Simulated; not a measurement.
# PW3: structure types compared, part 2 of 4

2 trial structures of PW3 are relaxed, then compared.

DFT PBE, scalar-relativistic, plane waves, PAW. The steps go on from the part before.

## (4) The relaxation (candidate A)

input.yaml

```yaml
crystal:
  lattice:
    - [4.4122347039, 0.0, 0.0]
    - [-2.206117352, 3.8211073411, 0.0]
    - [0.0, 0.0, 4.4554134018]
  atoms:
    - { symbol: P, position: [0.0, 0.0, 0.0] }
    - { symbol: W, position: [0.0, 0.0, 0.5] }
    - { symbol: W, position: [0.3333333333, 0.6666666667, 0.0] }
    - { symbol: W, position: [0.6666666667, 0.3333333333, 0.0] }
basis:
  ecutwfc: 420
kpoints:
  mp_grid: { grid: [12, 12, 10] }
hamiltonian:
  xc: pbe
scf:
  occupations: { method: gaussian, width: 0.1 }
output:
  forces: true
  stress: true
  eigenvalues: true
relax:
  adjacent_minimum: "off"
  f_tol: 0.01
  max_steps: 80
  cell: { stress_tol: 0.05 }
```

The run is started by

```
$ dft run input.yaml --threads 1 --pin off --max-ram 2560MiB --backend cpu --events-out ev --progress --plain --runs-dir out
```

The program printed:

```text
Warning: RAYON_NUM_THREADS=1 ignored (pool sized by the plan → 1); use --threads N
Engine: dft, aarch64-unknown-linux-gnu
Pseudopotentials: kind: paw
Pseudopotential: P, paw, valence charge 5, recommended cutoff 420 eV (normal), P.paw
Pseudopotential: W, paw, valence charge 14, recommended cutoff 420 eV (normal), W.paw
Functional definition: PBE
  parameter kappa = 0.804
  parameter beta = 0.06672455060314922
  exchange = pbe_x(kappa = kappa, mu = beta*pi^2/3)
  correlation = pbe_c(beta = beta)
Crystal: 4 atoms, lattice volume = 75.117 Å³
Basis set: ecut = 420 eV, 1509 PW (Γ), exchange–correlation on 60×60×60 points (8 copies of the dense FFT grid, shifted against one another)
Bands: 29, of which v1, the nominal top of the filled ones, is band 24 counted from 1 (23 counted from 0)
Symmetry: 24 space group operations
Space group: P6/mmm (ITA 191), of the structure as read, at distance tolerance 4.2e-5 Å
k-points: 114 of 1440
Non-local potential: P, projectors of the file, l = 0: 2, l = 1: 2, l = 2: 2
Non-local potential: W, projectors of the file, l = 0: 3, l = 1: 2, l = 2: 2, l = 3: 1
PAW form: soft (Blöchl's): semilocal exchange-correlation on the pseudo side does not see the compensation charge
PAW one-centre angular grid: P, 110 points (default); XC on 64 Gauss nodes
PAW one-centre angular grid: W, 590 points (default); XC on 64 Gauss nodes
Initial density: superposition of atomic densities (neutral atoms: chi_scale 0, normalization atom), corrected by the library's trained network
Initial wavefunctions: pseudopotential atomic-orbital guess
Functional: x = pbe(κ = 0.804, μ = 0.2195149727645171), c = pbe(β = 0.06672455060314922)
SCF iter   1: F=—  HF=-31905.108039 eV  |F-HF|=—  |Δ(HF+E_count)|=         —  Δρ=1.26e-2  dr2=1.66e-1  ethr=1.77e-3  ⟨swp⟩=5.8  Hψ=14421  notcnv=0
preconditioner: auto → Kerker (q_TF=auto, 2.523 Å⁻¹)  [metal: Δε(μ)=0.007 eV  Ē_g=5.495 eV  σ=0.100 eV  W_gap=0.04  n_scr=20 (ndim 8)  ℏωp=20.5 eV  f_vac=0.000  D(μ)=6.03/eV (n_scr^D=70)]
SCF iter   2: F=—  HF=-31905.089938 eV  |F-HF|=—  |Δ(HF+E_count)|=   1.81e-2  Δρ=6.43e-3  dr2=4.03e-2  ethr=3.54e-4  ⟨swp⟩=1.1  Hψ=4232  notcnv=0  defer=4
SCF iter   3: F=—  HF=-31905.084236 eV  |F-HF|=—  |Δ(HF+E_count)|=   5.70e-3  Δρ=9.27e-4  dr2=4.80e-4  ethr=8.57e-5  ⟨swp⟩=2.1  Hψ=3978  notcnv=0  defer=4
SCF iter   4: F=—  HF=-31905.084249 eV  |F-HF|=—  |Δ(HF+E_count)|=   1.30e-5  Δρ=2.17e-4  dr2=4.14e-5  ethr=1.02e-6  ⟨swp⟩=2.1  Hψ=4602  notcnv=0  defer=4
SCF iter   5: F=—  HF=-31905.084237 eV  |F-HF|=—  |Δ(HF+E_count)|=   1.25e-5  Δρ=5.45e-5  dr2=3.20e-6  ethr=8.82e-8  ⟨swp⟩=2.2  Hψ=4500  notcnv=0  defer=5
SCF iter   6: F=—  HF=-31905.084237 eV  |F-HF|=—  |Δ(HF+E_count)|=   4.21e-7  Δρ=1.43e-5  dr2=2.73e-7  ethr=6.80e-9  ⟨swp⟩=2.0  Hψ=3757  notcnv=0  defer=5
SCF iter   7: F=-31905.084237 eV  HF=-31905.084237 eV  |F-HF|=9.27e-9  |Δ(HF+E_count)|=   2.43e-8  Δρ=3.41e-6  dr2=1.98e-8  ethr=2.13e-10  ⟨swp⟩=8.9  Hψ=13071  notcnv=0
SCF 1 converged in 7 iterations: F = -31905.084237 eV  dr2 = 1.98e-8
relax step   1: F+E_penalty+E_count = -31905.08423698 eV  Δ(F+E_penalty+E_count) = +0.000e0 eV  max|allowed force component| = 3.701e-17 eV/Å  Δτ_max = 0.0000 Å  P = +0.054 GPa  Ω = 75.117 Å³  (7 SCF iters, dr2 threshold 1.00e-7 eV, accepted)
Crystal: 4 atoms, lattice volume = 75.141 Å³
Initial density: handed on by an earlier stage of this run
Initial wavefunctions: those handed on with the density
iter 1 solved again at ethr=5.94e-7 eV; its pass at ethr=3.10e-3 eV (dr2=2.79e-4 eV) is discarded
SCF iter   1: F=—  HF=-31905.084381 eV  |F-HF|=—  |Δ(HF+E_count)|=         —  Δρ=3.38e-4  dr2=2.75e-4  ethr=5.94e-7  ⟨swp⟩=2.0  Hψ=16729  notcnv=0
preconditioner: auto → Kerker (q_TF=auto, 2.523 Å⁻¹)  [metal: Δε(μ)=0.003 eV  Ē_g=5.469 eV  σ=0.100 eV  W_gap=0.02  n_scr=20 (ndim 8)  ℏωp=20.5 eV  f_vac=0.000  D(μ)=6.02/eV (n_scr^D=70)]
SCF iter   2: F=—  HF=-31905.084344 eV  |F-HF|=—  |Δ(HF+E_count)|=   3.70e-5  Δρ=1.73e-4  dr2=6.88e-5  ethr=5.86e-7  ⟨swp⟩=1.0  Hψ=3306  notcnv=0
SCF iter   3: F=—  HF=-31905.084335 eV  |F-HF|=—  |Δ(HF+E_count)|=   8.72e-6  Δρ=2.53e-5  dr2=1.29e-6  ethr=1.46e-7  ⟨swp⟩=1.4  Hψ=3360  notcnv=0
iter 4 did not close the SCF: its close was put off for the readings that it lacked (scf_convergence_deferred on its scf_iter line)
SCF iter   4: F=-31905.084335 eV  HF=-31905.084335 eV  |F-HF|=1.80e-8  |Δ(HF+E_count)|=   2.96e-7  Δρ=5.80e-6  dr2=3.83e-8  ethr=2.75e-9  ⟨swp⟩=2.0  Hψ=4234  notcnv=0
iter 5 did not close the SCF: its close was put off for the readings that it lacked (scf_convergence_deferred on its scf_iter line)
SCF iter   5: F=-31905.084335 eV  HF=-31905.084335 eV  |F-HF|=3.22e-9  |Δ(HF+E_count)|=   7.09e-9  Δρ=1.70e-6  dr2=4.88e-9  ethr=8.15e-11  ⟨swp⟩=2.0  Hψ=4580  notcnv=0
SCF iter   6: F=-31905.084335 eV  HF=-31905.084335 eV  |F-HF|=9.82e-11  |Δ(HF+E_count)|=  5.09e-10  Δρ=4.82e-7  dr2=3.25e-10  ethr=1.04e-11  ⟨swp⟩=2.0  Hψ=9331  notcnv=0
the search or the solves at the SCF's close seem to have found levels that the self-consistency loop had missed (the run counts 1). By its estimate they hold under 1e-12 electrons; where the run keeps them, the occupations were computed again with them
SCF 2 converged in 6 iterations: F = -31905.084335 eV  dr2 = 3.25e-10
relax step   2: F+E_penalty+E_count = -31905.08433453 eV  Δ(F+E_penalty+E_count) = -9.755e-5 eV  max|allowed force component| = 6.476e-17 eV/Å  Δτ_max = 0.0000 Å  P = +0.017 GPa  Ω = 75.141 Å³  energy of the carried Pulay correction = -7.764e-6 eV  (6 SCF iters, dr2 threshold 3.97e-7 eV, accepted)
Initial wavefunctions: pseudopotential atomic-orbital guess (no wavefunctions were taken with the density)
iter 1 solved again at ethr=3.31e-7 eV; its pass at ethr=3.10e-3 eV (dr2=1.56e-4 eV) is discarded
SCF iter   1: F=—  HF=-31905.084365 eV  |F-HF|=—  |Δ(HF+E_count)|=         —  Δρ=1.92e-5  dr2=8.50e-9  ethr=3.31e-7  ⟨swp⟩=3.2  Hψ=22882  notcnv=0
eigensolver tolerance schedule: the retry pair's looser diagonalisation over-reported the residual by 18319.60 of it (diagonalisation noise at an unbounded share of the residual, at the tolerance the schedule requests for it); recorded, not acted on — ethr = c·dr2/N_el stays at c = 1.0e-1
SCF iter   2: F=—  HF=-31905.084346 eV  |F-HF|=—  |Δ(HF+E_count)|=   1.86e-5  Δρ=9.72e-6  dr2=1.87e-9  ethr=1.81e-11  ⟨swp⟩=4.0  Hψ=7866  notcnv=0
SCF iter   3: F=—  HF=-31905.084347 eV  |F-HF|=—  |Δ(HF+E_count)|=   3.13e-7  Δρ=1.93e-6  dr2=1.17e-10  ethr=3.98e-12  ⟨swp⟩=1.0  Hψ=3308  notcnv=0
iter 4 did not close the SCF: its close was put off for the readings that it lacked (scf_convergence_deferred on its scf_iter line)
SCF iter   4: F=-31905.084347 eV  HF=-31905.084347 eV  |F-HF|=2.91e-11  |Δ(HF+E_count)|=   1.27e-8  Δρ=1.34e-7  dr2=1.89e-11  ethr=1.00e-12  ⟨swp⟩=1.0  Hψ=3307  notcnv=0
iter 5 did not close the SCF: its close was put off for the readings that it lacked (scf_convergence_deferred on its scf_iter line)
SCF iter   5: F=-31905.084347 eV  HF=-31905.084347 eV  |F-HF|=3.64e-12  |Δ(HF+E_count)|=  1.82e-11  Δρ=6.90e-8  dr2=6.16e-12  ethr=1.00e-12  ⟨swp⟩=1.0  Hψ=3306  notcnv=0
iter 6 did not close the SCF: its close was put off for the readings that it lacked (scf_convergence_deferred on its scf_iter line)
SCF iter   6: F=-31905.084347 eV  HF=-31905.084347 eV  |F-HF|=7.28e-12  |Δ(HF+E_count)|=    0.00e0  Δρ=1.05e-8  dr2=1.40e-13  ethr=1.00e-12  ⟨swp⟩=1.0  Hψ=3306  notcnv=0
iter 7 did not close the SCF: its close was put off for the readings that it lacked (scf_convergence_deferred on its scf_iter line)
SCF iter   7: F=-31905.084347 eV  HF=-31905.084347 eV  |F-HF|=7.28e-12  |Δ(HF+E_count)|=  1.09e-11  Δρ=3.34e-9  dr2=2.04e-14  ethr=1.00e-12  ⟨swp⟩=1.0  Hψ=3306  notcnv=0
SCF iter   8: F=-31905.084347 eV  HF=-31905.084347 eV  |F-HF|=3.64e-12  |Δ(HF+E_count)|=  1.82e-11  Δρ=8.08e-10  dr2=4.65e-16  ethr=1.00e-12  ⟨swp⟩=2.3  Hψ=8203  notcnv=0
SCF 3 converged in 8 iterations: F = -31905.084347 eV  dr2 = 4.65e-16
relax step   3: F+E_penalty+E_count = -31905.08434670 eV  Δ(F+E_penalty+E_count) = -1.217e-5 eV  max|allowed force component| = 9.252e-17 eV/Å  Δτ_max = 0.0000 Å  P = +0.017 GPa  Ω = 75.141 Å³  stress off target by 3.51e-2 GPa  SCF on the basis re-selected at this cell (its energy is not comparable with the rows above)  (8 SCF iters)
basis re-selected at this cell: Δ(F+E_penalty+E_count) = -1.217e-5 eV, ΔP = +0.000 GPa vs the last step (what re-selecting the basis moved, of the pressure what is left beyond the Pulay correction that the steps carried, after the strain that the cell walked since its last selection, with what the two solves' SCF thresholds leave and, on support functions, any second-order correction that the steps lacked; it is no measure of the basis error at this ecutwfc). This SCF's stress stands 3.51e-2 GPa from its target on what of the cell is left free (relax.cell.stress_tol is 5.00e-2 GPa) and its largest allowed force component is 9.25e-17 eV/Å (relax.f_tol is 1.00e-2 eV/Å): within both
SCF converged after 8 iterations
Free energy (F): -31905.084347 eV
Harris-Foulkes:  -31905.084347 eV  (|F-HF|=3.64e-12)
Internal energy: -31905.054245 eV  (E = F + TS)
E sigma→0 (E₀):  -31905.069296 eV
Entropy (-TS):   -0.030102 eV (-7.525 meV/atom)
Fermi energy:    15.568603 eV
--- Per-component energies (eV) ---
  E_band       = -485.575508
  E_kinetic    = 1426.956108
  E_local      = -2969.627001  (includes V_loc(G=0)·N_el)
  E_nonlocal   = 39.151595
  E_hartree    = 1088.934061
  E_xc         = -860.376502
  E_vxc        = -774.567043  (∫ρ·V_xc dr)
  E_paw        = -26258.871758  (= ΣΔE_a)
  E_vpaw       = -385.357114  (= ΣTr[D̂ρ^β])
  E_aug_tail   = -0.000174  (compensation charges beyond the density's cutoff)
  E_ewald      = -4371.220574
  E_smearing   = -0.030102  (= −TS)
  E_closure    = -0.000000  (closes the sum)
  Σ components = -31905.084347   (vs F -31905.084347, Δ=0.00e0)
--- Forces (eV/Å), atoms counted from 1 ---
  atom   1  P      0.00000000    -0.00000000     0.00000000
  atom   2  W     -0.00000000     0.00000000     0.00000000
  atom   3  W      0.00000000    -0.00000000     0.00000000
  atom   4  W      0.00000000     0.00000000    -0.00000000
  max |Σ_I F_I| component: 5.55e-17 eV/Å
--- Stress (GPa, compression-positive) ---
        0.035070       0.000000       0.000000
        0.000000       0.035070       0.000000
       -0.000000       0.000000      -0.019562
  P = ⅓ Tr σ = 0.0169 GPa (0.169 kbar)
--- Band table (eV; the first three rows and the last of 114) ---
  k-point 0: bands = ["-58.5645", "-58.1930", "-57.9780", "-22.9894", "-22.9508", "-22.9508", "-22.7746", "-22.7746", "-22.5689", "-22.2990", "-21.8579", "-21.8579", "2.0034", "9.8912", "9.8912", "10.9725", "12.7715", "13.4771", "13.5479", "13.5479", "14.0629", "14.0629", "14.4982", "14.4982", "15.7604", "15.7604", "16.5953", "18.9376", "18.9376"]
  k-point 1: bands = ["-58.5645", "-58.1930", "-57.9780", "-22.9889", "-22.9508", "-22.9508", "-22.7743", "-22.7743", "-22.5713", "-22.2992", "-21.8583", "-21.8583", "2.0847", "9.8150", "9.8150", "11.0380", "11.9955", "13.7279", "13.7279", "13.7944", "13.7944", "14.0476", "14.7360", "14.7360", "15.8566", "15.8566", "16.6759", "18.8209", "18.8209"]
  k-point 2: bands = ["-58.5644", "-58.1930", "-57.9780", "-22.9876", "-22.9507", "-22.9507", "-22.7734", "-22.7734", "-22.5775", "-22.2997", "-21.8591", "-21.8591", "2.3130", "9.6371", "9.6371", "10.6805", "11.4885", "13.4340", "13.4340", "14.2095", "14.2095", "14.5809", "14.9783", "14.9783", "16.1575", "16.1575", "16.9027", "17.8576", "18.4902"]
  k-point 113: bands = ["-58.5641", "-58.0864", "-58.0864", "-23.1728", "-22.9209", "-22.7843", "-22.7843", "-22.4380", "-22.4380", "-22.4155", "-22.4155", "-21.6849", "4.0556", "8.3512", "9.3866", "9.3866", "13.0197", "13.0197", "13.3592", "13.3592", "13.3715", "13.5854", "15.4496", "15.4496", "15.7158", "15.7158", "17.9316", "18.5040", "18.5040"]
--- Relaxed structure (2 steps of the walk, 2 accepted, 1 SCFs on fresh bases) ---
  F+E_penalty+E_count = -31905.08434670 eV   max|allowed force component| = 9.252e-17 eV/Å   (the final SCF, on the basis selected at the relaxed cell)
  cell:  # Å, volume = 75.1408 Å³
    - [4.4106683117227234, 2.8857180192900136e-11, -3.6291711255851396e-31]
    - [-2.205334155886353, 3.819750805604471, -4.793177213714645e-20]
    - [-8.134731074079485e-34, -5.58884744370897e-20, 4.460015514681831]
  atoms:
    - { symbol: P, position: [-3.076580598141677e-36, 5.250250376213854e-37, -1.131959884853339e-72] }
    - { symbol: W, position: [-6.018531076210112e-36, 3.009265538105056e-36, 0.5] }
    - { symbol: W, position: [0.33333333333333326, 0.6666666666666667, 9.027796614315168e-36] }
    - { symbol: W, position: [0.6666666666666666, 0.3333333333333333, -1.2037062152420224e-35] }
```

Wall time 41 s (1 thread of Arm Neoverse V2, shared host); peak memory 0.47 GiB.

Step by step:

| step | E - E(step 1) (eV/cell) | largest force component (eV/Å) | pressure (GPa) | volume (Å³) |
| --- | --- | --- | --- | --- |
| 1 | 0.0000 | 0.0000 | 0.05 | 75.12 |
| 2 | -0.0001 | 0.0000 | 0.02 | 75.14 |
| 3 | -0.0001 | 0.0000 | 0.02 | 75.14 |

Step 1 is the start. Step 3 repeats the geometry before it on a plane-wave basis chosen anew for that cell, so its energy need not be comparable with the rows above.

|  | before | after | change |
| --- | --- | --- | --- |
| a (Å) | 4.412 | 4.411 | 0.0 % |
| b (Å) | 4.412 | 4.411 | 0.0 % |
| c (Å) | 4.455 | 4.460 | +0.1 % |
| volume (Å³/atom) | 18.78 | 18.79 | 0.0 % |
| shortest distance (Å) | 2.228 | 2.230 | +0.1 % |
| space group (0.01 Å) | P6/mmm | P6/mmm | same |

Forces and stress were held to the start's 24 operations: a distortion of lower symmetry was not tested.

(Continued in part 3 of 4.)
